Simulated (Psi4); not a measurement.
# AlSiNH6O (SMILES O[SiH2][NH][AlH2]) at PBE/6-31G(d) (spherical functions)

Aim: the vertical singlet–triplet gap of AlSiNH6O at PBE/6-31G* (spherical functions), from 2 runs. 

The results are computed with Psi4 1.11.

1 further run of the same task is left out (set aside as unsound or not needed).

**1. The structure to begin with**

AlSiNH6O: 10 atoms, total charge 0, spin state singlet. SMILES: `O[SiH2][NH][AlH2]`. The coordinates come from a PBE0-D4/def2-TZVP relaxation. This is one conformer, not always the lowest.

Bond lengths: O1–Si2 1.650 Å, Si2–N3 1.711 Å, N3–Al4 1.785 Å, O1–H5 0.958 Å, Si2–H6 1.486 Å, Si2–H7 1.491 Å, N3–H8 1.013 Å, Al4–H9 1.580 Å, Al4–H10 1.583 Å. Some angles: O1–Si2–N3 109.6°, Si2–N3–Al4 128.8°, O1–Si2–H6 111.3°, O1–Si2–H7 107.7°, N3–Si2–H6 106.5°, N3–Si2–H7 112.1°, Si2–O1–H5 117.1°, Si2–N3–H8 114.7°, Al4–N3–H8 116.5°, N3–Al4–H9 118.3°.

**2. The energy at PBE/6-31G(d) (spherical functions)**

File alh6nosi.json:

```json
{
  "schema_name": "qcschema_input",
  "schema_version": 1,
  "molecule": {
    "schema_name": "qcschema_molecule",
    "schema_version": 2,
    "symbols": ["O", "Si", "N", "Al", "H", "H", "H", "H", "H", "H"],
    "geometry": [-3.43438826, -1.31109199, -1.99649565, -1.08961608, 0.7065686, -1.60929077, 1.31014712, -0.7224423, 0.01814137, 2.33059923, -0.17914604, 3.18664516, -4.53496475, -1.03538094, -3.40736518, -1.89010407, 2.91735919, -0.07464418, -0.26985289, 1.57092933, -4.1634446, 2.19094847, -2.13123312, -0.93163498, 0.96073676, 1.94755174, 4.77193641, 4.58334174, -1.85986845, 4.21163261],
    "molecular_charge": 0,
    "molecular_multiplicity": 1,
    "fix_symmetry": "c1"
  },
  "driver": "energy",
  "model": {
    "method": "pbe",
    "basis": "6-31G*"
  },
  "keywords": {
    "puream": true,
    "e_convergence": 1e-09,
    "d_convergence": 1e-08,
    "scf_type": "pk",
    "dft_radial_points": 99,
    "dft_spherical_points": 590,
    "scf_properties": ["WIBERG_LOWDIN_INDICES", "QUADRUPOLE", "LOWDIN_CHARGES"]
  }
}
```

Command:

```sh
$ psi4 --qcschema alh6nosi.json -n 1 --memory 2200MB
```

stdout:

```text
[...]
  Running in c1 symmetry.
[...]
  Nuclear repulsion =  207.762866481954291
[...]
  Multiplicity = 1
[...]
  Nalpha       = 24
  Nbeta        = 24
[...]
    Number of basis functions: 76
[...]
   @RKS iter   1:  -664.52048437983876   -2.38251e-02   1.49110e-02 ADIIS/DIIS
[...]
   @RKS iter  12:  -665.08805663788462   -9.09495e-12   6.08570e-09 DIIS
[...]
    Orbital Energies [Eh]
    ---------------------
    Doubly Occupied:
       1A    -65.423878     2A    -55.372143     3A    -18.758776
       4A    -13.976113     5A     -5.065056     6A     -3.924913
       7A     -3.477056     8A     -3.476079     9A     -3.474971
      10A     -2.532631    11A     -2.525266    12A     -2.524226
      13A     -0.909742    14A     -0.752710    15A     -0.502110
      16A     -0.432379    17A     -0.404201    18A     -0.362788
      19A     -0.319469    20A     -0.301880    21A     -0.281505
      22A     -0.261572    23A     -0.252559    24A     -0.236588
[...]
  @RKS Final Energy:  -665.08805663788462
   => Energetics <=
    Nuclear Repulsion Energy =            207.7628664819542905
    One-Electron Energy =               -1334.1319654010126214
    Two-Electron Energy =                 518.2433802992470646
    DFT Exchange-Correlation Energy =     -56.9623380180732681
    Empirical Dispersion Energy =           0.0000000000000000
    VV10 Nonlocal Energy =                  0.0000000000000000
    Total Energy =                       -665.0880566378846197
[...]
 Multipole Moments:
 ------------------------------------------------------------------------------------
     Multipole            Electronic (a.u.)      Nuclear  (a.u.)        Total (a.u.)
 ------------------------------------------------------------------------------------
 L = 1.  Multiply by 2.5417464519 to convert [e a0] to [Debye]
 Dipole X            :          0.5366532           -0.5649356           -0.0282824
 Dipole Y            :         -1.2994466            1.1974702           -0.1019764
 Dipole Z            :          1.0190468           -1.6518771           -0.6328303
 Magnitude           :                                                    0.6416177
 L = 2.  Multiply by 1.3450342976 to convert [e a0^2] to [Debye ang]
 Quadrupole XX       :       -272.3080391          244.4546815          -27.8533577
 Quadrupole XY       :         -0.3861075            0.3070927           -0.0790148
[...]
```

The result, in JSON:

```text
{
 "driver": "energy",
 "model": {
  "method": "pbe",
  "basis": "6-31G*"
 },
 "success": true,
 "return_result": -665.0880566378846,
 "properties": {
  "calcinfo_nbasis": 76,
  "calcinfo_nmo": 76,
  "calcinfo_nalpha": 24,
  "calcinfo_nbeta": 24,
  "calcinfo_natom": 10,
  "nuclear_repulsion_energy": 207.7628664819543,
  "return_energy": -665.0880566378846,
  "scf_one_electron_energy": -1334.1319654010126,
  "scf_two_electron_energy": 518.2433802992471,
  "scf_xc_energy": -56.96233801807327,
  "scf_dipole_moment": [-0.028282434183006355, -0.10197639795455316, -0.6328302519083944],
  "scf_total_energy": -665.0880566378846,
  "scf_iterations": 12
 }
}
```

It took 12 s on 1 thread of Intel Xeon 6975P-C (Granite Rapids), shared host; peak memory 1.3 GiB.

**3. The triplet: energy and forces at UPBE/6-31G(d) (spherical functions)**

File input.inp:

```
memory 2.2 GB

molecule geom {
  0 3
  O     -1.817400    -0.693800    -1.056500
  Si    -0.576600     0.373900    -0.851600
  N      0.693300    -0.382300     0.009600
  Al     1.233300    -0.094800     1.686300
  H     -2.399800    -0.547900    -1.803100
  H     -1.000200     1.543800    -0.039500
  H     -0.142800     0.831300    -2.203200
  H      1.159400    -1.127800    -0.493000
  H      0.508400     1.030600     2.525200
  H      2.425400    -0.984200     2.228700
  symmetry c1
}

set {
  basis 6-31G*
  reference uks
  puream true
  e_convergence 1e-09
  d_convergence 1e-08
  scf_type pk
  dft_radial_points 99
  dft_spherical_points 590
  maxiter 100
}

energy_value, wavefunction = gradient('pbe', return_wfn=True)
oeprop(wavefunction, 'WIBERG_LOWDIN_INDICES', 'MULLIKEN_CHARGES', 'QUADRUPOLE', title='PBE')
```

Command:

```sh
$ psi4 -n 1 input.inp input.out
```

input.out:

```text
[...]
  Running in c1 symmetry.
[...]
  Nuclear repulsion =  207.762866418243391
[...]
  Multiplicity = 3
[...]
  Nalpha       = 25
  Nbeta        = 23
[...]
    Number of basis functions: 76
[...]
   @UKS iter   1:  -664.29220405734043    2.04455e-01   1.52203e-02 DIIS/ADIIS
[...]
   @UKS iter  34:  -664.90714257077207   -4.09273e-12   2.17168e-09 DIIS
[...]
   @S^2 Observed:                2.002621913E+00
[...]
  @UKS Final Energy:  -664.90714257077207
   => Energetics <=
    Nuclear Repulsion Energy =            207.7628664182433909
    One-Electron Energy =               -1332.9052919180048775
    Two-Electron Energy =                 517.1145604851355984
    DFT Exchange-Correlation Energy =     -56.8792775561461781
    Empirical Dispersion Energy =           0.0000000000000000
    VV10 Nonlocal Energy =                  0.0000000000000000
    Total Energy =                       -664.9071425707720664
[...]
  -Total Gradient:
     Atom            X                  Y                   Z
    ------   -----------------  -----------------  -----------------
       1        0.001351091223     0.013813122696    -0.010488442316
       2        0.011887390232    -0.011974729871    -0.002020717828
       3        0.008385360359     0.009967240964     0.042151273398
       4       -0.012881774174    -0.008306953260    -0.040624821902
       5        0.010385614424    -0.001897440378     0.014164173954
       6        0.000545903655    -0.003760339032    -0.002691783013
       7       -0.006309291374    -0.002323123842     0.004745321185
       8       -0.008873111512     0.007150526770     0.007699073139
       9        0.002464451348    -0.011410389322    -0.006348934117
      10       -0.006954123561     0.008747509067    -0.006588710694
[...]
 Multipole Moments:
 ------------------------------------------------------------------------------------
     Multipole            Electronic (a.u.)      Nuclear  (a.u.)        Total (a.u.)
 ------------------------------------------------------------------------------------
 L = 1.  Multiply by 2.5417464519 to convert [e a0] to [Debye]
 Dipole X            :         -0.1535184           -0.5649356           -0.7184540
 Dipole Y            :         -1.2561598            1.1974702           -0.0586896
 Dipole Z            :         -0.2152654           -1.6518771           -1.8671424
 Magnitude           :                                                    2.0014598
 L = 2.  Multiply by 1.3450342976 to convert [e a0^2] to [Debye ang]
 Quadrupole XX       :       -274.5782879          244.4546818          -30.1236061
 Quadrupole XY       :         -3.6006846            0.3070927           -3.2935919
[...]
```

Wall time 44 s (1 thread of Intel Xeon 6975P-C (Granite Rapids), shared host); peak memory 1.3 GiB.

**4. Summary of results**

Level: PBE/6-31G* (spherical functions).

| quantity | value |
| --- | --- |
| singlet: total energy | -665.08806 Eh |
| singlet: dipole moment | 1.63 D |
| singlet: HOMO energy | -6.44 eV |
| singlet: LUMO energy | -1.53 eV |
| singlet: HOMO–LUMO gap | 4.91 eV |
| triplet: total energy | -664.90714 Eh |
| triplet: dipole moment | 5.09 D |
| triplet: HOMO energy (highest over α and β) | -2.08 eV |
| triplet: ⟨S²⟩ | 2.003 |
| triplet: largest force on an atom | 2.269 eV/Å |
| vertical energy of the triplet above the singlet | 4.923 eV |

**Reading.** At this shape the triplet lies 4.92 eV (114 kcal/mol) above the singlet.
